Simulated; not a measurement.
# Y: from a guess to a relaxed structure, part 2 of 2

The task: take a trial cell of Y to zero force and stress.

DFT PBE, scalar-relativistic, plane waves, PAW. The steps go on from the part before.

**4. Coarse relaxation, continued**

The end of the coarse run is the new start.

The input, input.yaml:

```yaml
crystal:
  lattice:
    - [3.1890565634, 0.0, 0.0]
    - [0.0, 3.1890565634, 0.0]
    - [0.0, 0.0, 23.8]
  atoms:
    - { symbol: "Y", position: [0.5, 0.5, 0.2941176471] }
  periodic: [true, true, false]
basis:
  ecutwfc: 420
kpoints:
  mp_grid: { grid: [6, 6, 1] }
hamiltonian:
  xc: pbe
scf:
  occupations: { method: gaussian, width: 0.1 }
  lower_state_search: "off"
output:
  forces: true
  stress: true
  eigenvalues: true
relax:
  adjacent_minimum: "off"
  f_tol: 0.04
  max_steps: 70
  cell: { stress_2d_tol: 0.16 }
```

Run with:

```console
> dft run input.yaml --threads 1 --pin off --max-ram 2048MiB --backend cpu --events-out ev --progress --plain --runs-dir out
```

The program printed, shortened:

```text
Warning: RAYON_NUM_THREADS=1 ignored (pool sized by the plan → 1); use --threads N
[...]
Pseudopotentials: kind: paw
Pseudopotential: Y, paw, valence charge 11, recommended cutoff 420 eV (normal), Y.paw
Functional definition: PBE
[...]
Crystal: 1 atoms, lattice volume = 242.048 Å³
Basis set: ecut = 420 eV, 4767 PW (Γ), exchange–correlation on 48×48×320 points (8 copies of the dense FFT grid, shifted against one another)
Bands: 10, of which v1, the nominal top of the filled ones, is band 6 counted from 1 (5 counted from 0)
Symmetry: 16 space group operations
Space group: P4/mmm (ITA 123), of the structure as read, at distance tolerance 6.2e-5 Å
k-points: 10 of 36
[...]
SCF iter   1: F=—  HF=-3846.895630 eV  |F-HF|=—  |Δ(HF+E_count)|=         —  Δρ=2.28e-3  dr2=1.30e-2  ethr=1.77e-3  ⟨swp⟩=7.9  Hψ=814  notcnv=0
[...]
E sigma→0 (E₀):  -3846.890425 eV
Entropy (-TS):   -0.014393 eV (-14.393 meV/atom)
Fermi energy:    -3.302418 eV
[...]
--- Forces (eV/Å), atoms counted from 1 ---
  atom   1  Y      0.00000000    -0.00000000     0.00000000
[...]
--- 2D stress c σ (N/m, compression-positive) ---
       -0.133435       0.000000       0.000000
        0.000000      -0.133435       0.000000
        0.000000       0.000000       0.000000
  P = ½ c Tr σ = -0.1334 N/m
--- Band table (eV; the first three rows and the last of 10) ---
  k-point 0: bands = ["-46.5142", "-26.6762", "-26.0125", "-26.0125", "-6.7363", "-3.8695", "-3.1846", "-3.1746", "-0.1573", "-0.0006"]
[...]
--- Relaxed structure (2 steps of the walk, 2 accepted, 1 SCFs on fresh bases) ---
  F+E_penalty+E_count = -3846.89762147 eV   max|allowed force component| = 0.000e0 eV/Å   (the final SCF, on the basis selected at the relaxed cell)
  cell:  # Å, volume = 240.8207 Å³
    - [3.180961854961873, 6.159549145744085e-36, 0.0]
    - [6.159549145744085e-36, 3.180961854961873, 0.0]
    - [0.0, 0.0, 23.8]
  atoms:
    - { symbol: Y, position: [0.5, 0.5, 0.2941176471] }
```

It took 5.1 s on 1 thread of Arm Neoverse V2, shared host; peak memory 0.38 GiB.

The steps of the relaxation:

```csv
step,energy from step 1 (eV/cell),largest force component (eV/Å),area (Å²)
1,0.0000,0.0000,10.170
2,-0.0006,0.0000,10.119
3,-0.0006,0.0000,10.119
```

Step 1 is the start. The plane-wave basis is chosen anew at step 3, where the geometry repeats and the energy can jump.

|  | before | after |
| --- | --- | --- |
| a (Å) | 3.189 | 3.181 |
| b (Å) | 3.189 | 3.181 |
| γ (°) | 90.0 | 90.0 |
| area (Å²/atom) | 10.17 | 10.12 |
| thickness between outermost nuclei (Å) | 0.00 | 0.00 |
| shortest distance (Å) | 3.189 | 3.181 |
| layer group | p4/mmm (No. 61) | p4/mmm (No. 61) |

**5. Final relaxation**

The end of the coarse run is the new start.

The input, input.yaml:

```yaml
crystal:
  lattice:
    - [3.180961855, 0.0, 0.0]
    - [0.0, 3.180961855, 0.0]
    - [0.0, 0.0, 23.8]
  atoms:
    - { symbol: "Y", position: [0.5, 0.5, 0.2941176471] }
  periodic: [true, true, false]
basis:
  ecutwfc: 420
kpoints:
  mp_grid: { grid: [18, 18, 1] }
hamiltonian:
  xc: pbe
scf:
  occupations: { method: gaussian, width: 0.1 }
output:
  forces: true
  stress: true
  eigenvalues: true
  write_density: true
  write_potential: true
  elf: true
  volumetric_format: npy
relax:
  adjacent_minimum: "off"
  f_tol: 0.01
  max_steps: 80
  cell: { stress_2d_tol: 0.02 }
```

Run with:

```console
> dft run input.yaml --threads 1 --pin off --max-ram 2048MiB --backend cpu --events-out ev --progress --plain --runs-dir out
```

The program printed, shortened:

```text
Warning: RAYON_NUM_THREADS=1 ignored (pool sized by the plan → 1); use --threads N
[...]
Pseudopotentials: kind: paw
Pseudopotential: Y, paw, valence charge 11, recommended cutoff 420 eV (normal), Y.paw
Functional definition: PBE
[...]
Crystal: 1 atoms, lattice volume = 240.821 Å³
Basis set: ecut = 420 eV, 4743 PW (Γ), exchange–correlation on 48×48×320 points (8 copies of the dense FFT grid, shifted against one another)
Bands: 10, of which v1, the nominal top of the filled ones, is band 6 counted from 1 (5 counted from 0)
Symmetry: 16 space group operations
Space group: P4/mmm (ITA 123), of the structure as read, at distance tolerance 6.2e-5 Å
k-points: 55 of 324
[...]
SCF iter   1: F=—  HF=-3846.920877 eV  |F-HF|=—  |Δ(HF+E_count)|=         —  Δρ=2.15e-3  dr2=2.53e-2  ethr=1.77e-3  ⟨swp⟩=8.1  Hψ=4591  notcnv=0
[...]
Free energy (F): -3846.922378 eV
[...]
E sigma→0 (E₀):  -3846.914722 eV
Entropy (-TS):   -0.015312 eV (-15.312 meV/atom)
Fermi energy:    -3.238478 eV
[...]
--- Forces (eV/Å), atoms counted from 1 ---
  atom   1  Y      0.00000000     0.00000000     0.00000000
[...]
--- 2D stress c σ (N/m, compression-positive) ---
        0.006790       0.000000       0.000000
        0.000000       0.006790       0.000000
        0.000000       0.000000       0.000000
  P = ½ c Tr σ = 0.0068 N/m
--- Band table (eV; the first three rows and the last of 55) ---
  k-point 0: bands = ["-46.5062", "-26.6986", "-26.0138", "-26.0138", "-6.6086", "-3.7200", "-3.1221", "-3.1080", "-0.1535", "0.0061"]
[...]
--- Relaxed structure (3 steps of the walk, 3 accepted, 1 SCFs on fresh bases) ---
  F+E_penalty+E_count = -3846.92237831 eV   max|allowed force component| = 0.000e0 eV/Å   (the final SCF, on the basis selected at the relaxed cell)
  cell:  # Å, volume = 246.0521 Å³
    - [3.2153263112365082, 0.0, 0.0]
    - [0.0, 3.2153263112365082, 0.0]
    - [0.0, 0.0, 23.8]
  atoms:
    - { symbol: Y, position: [0.5, 0.5, 0.29411764710000005] }
```

Run time: 32 s. Hardware: 1 thread of Arm Neoverse V2, shared host; peak memory 0.5 GiB.

Step by step:

| step | energy from step 1 (eV/cell) | largest force component (eV/Å) | area (Å²) |
| --- | --- | --- | --- |
| 1 | 0.0000 | 0.0000 | 10.119 |
| 2 | -0.0021 | 0.0000 | 10.216 |
| 3 | -0.0030 | 0.0000 | 10.338 |
| 4 | -0.0030 | 0.0000 | 10.338 |

Step 1 is the start. The plane-wave basis is chosen anew at step 4, where the geometry repeats and the energy can jump.

```csv
,before,after
a (Å),3.181,3.215
b (Å),3.181,3.215
γ (°),90.0,90.0
area (Å²/atom),10.12,10.34
thickness between outermost nuclei (Å),0.00,0.00
shortest distance (Å),3.181,3.215
layer group,p4/mmm (No. 61),p4/mmm (No. 61)
```

Density in a lattice plane of the grid's cell (edges 3.22 and 23.80 Å, at 0.500 of the third edge), which holds Y.

Ten even steps from ' ' (0.00 e/Å³) to '@' (3.54 e/Å³):
```
            
            
            
            
            
            
            
            
            
            
            
            
            
  ..##@@##..
      ..    
            
            
            
            
            
```
Columns run along the first of these edges and rows up along the second, over one cell in 6 and 20 even steps from the bottom left corner. Atoms in the plane (fractional): Y at (0.50, 0.29).

ELF in the same plane.

Ten even steps from ' ' (0.00) to '@' (0.83):
```
            
            
            
            
            
            
            
            
            
            
            
..          
++..      ..
::==@@**@@==
==..::++::..
::..      ..
            
            
            
            
```
Columns run along the first of these edges and rows up along the second, over one cell in 6 and 20 even steps from the bottom left corner. Atoms in the plane (fractional): Y at (0.50, 0.29).

Both are smooth fields of the valence electrons: close to the nuclei they are not physical.

The highest ELF values outside the cores: 0.78 between the atoms, 2.6 Å from Y.

**6. Summary of results**

The summary covers parts 1 to 2. Changes of volume or cell count from the first structure of part 1.

```
                              quantity                                value
symmetry at the end (tolerance 0.05 Å)          layer group p4/mmm (No. 61)
                          relaxed cell  a = 3.215 Å, b = 3.215 Å, γ = 90.0°
                                  area                        10.34 Å²/atom
    thickness between outermost nuclei                               0.00 Å
        energy over the standard state                        +1.75 eV/atom
                       gap on the mesh                         none (metal)
```

The layer group p4/mmm (No. 61) is kept, and the area per atom shrinks by 45.0 % from the first guess. It lies above the element's standard state, so it is metastable at best. No finished test with a distortion of lower symmetry is shown, so the end may be a saddle point. The last relaxation has no spin, and with this many d or unpaired electrons a magnetic state may lie lower.
